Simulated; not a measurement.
# InSiSb: the cost of one run

Method: DFT PBE+D3(BJ), scalar-relativistic, plane waves, PAW.

9 further runs of the same task are left out: 9 set aside as unsound or not needed. Runs told in other sessions of the task aren't counted.

## (1) The starting structure

The structure is trigonal, space group P3m1 (No. 156). Conventional cell: a = 4.645 Å, b = 4.645 Å, c = 17.875 Å, α = 90.00°, β = 90.00°, γ = 120.00°. In (site symmetry 3m) has 3 Sb at 2.79 Å in its first shell of neighbours. Around Sb (site symmetry 3m) lie 3 In at 2.79 Å.

As a file:

```
CELL_PARAMETERS angstrom
4.64532 0.00000 0.00000
-2.32266 4.02297 0.00000
0.00000 0.00000 17.87456
ATOMIC_POSITIONS crystal
In 0.33333 0.66667 0.26711
Sb 0.66667 0.33333 0.22378
```

This is the clean substrate in the cell of the map, relaxed beforehand with the same method.

## (3) Plan of the scan

Atoms count from 1 in the order of the input.

Si is moved over the surface cell at a fixed height above a rigid substrate; the origin of the map has the adsorbate above In1; the height is held at 2.20 Å.

First coordinate, position of Si3 along the first surface vector, from above In1: 9 values from 0.000 to 0.889, periodic. Second coordinate, position of Si3 along the second surface vector, from above In1: 9 values from 0.000 to 0.889, periodic.

Nothing else is relaxed. Points are written as (first, second).

The two vectors of the plane (Å): (4.645, 0.000, 0.000); (-2.323, 4.023, 0.000).

(The set-up runs are not shown.)

## (4) Point (0/9, 0/9) of the map's two axes

File input.yaml:

```yaml
crystal:
  lattice:
    - [4.6453220799, 0.0, 0.0]
    - [-2.32266104, 4.0229669299, 0.0]
    - [0.0, 0.0, 17.87455784]
  atoms:
    - { symbol: In, position: [0.3333333333, 0.6666666667, 0.2671147383] }
    - { symbol: Sb, position: [0.6666666667, 0.3333333333, 0.2237817593] }
    - { symbol: Si, position: [0.3333333333, 0.6666666667, 0.3901947059], spin: 2.0 }
basis:
  ecutwfc: 420
kpoints:
  mp_grid: { grid: [6, 6, 1] }
hamiltonian:
  xc: pbe
  pseudopotentials: { kind: paw, paw: { folder: soft_1 } }
  dispersion: d3bj
scf:
  occupations: { method: gaussian, width: 0.05 }
output:
  forces: true
  eigenvalues: true
  populations: true
  write_density: true
  write_potential: true
  elf: true
  volumetric_format: npy
magnetization:
  spin_polarized: true
efield:
  axis: 3
  dipole_correction: true
  ramp_width: 0.04
```

Launch:

```console
$ dft run input.yaml --threads 1 --pin off --max-ram 3072MiB --backend cpu --events-out ev --progress --plain --runs-dir out
```

Q: Estimate wall time and peak memory on 1 thread of Arm Neoverse V1, shared host.

About 27 s, with a peak of 0.48 GiB.
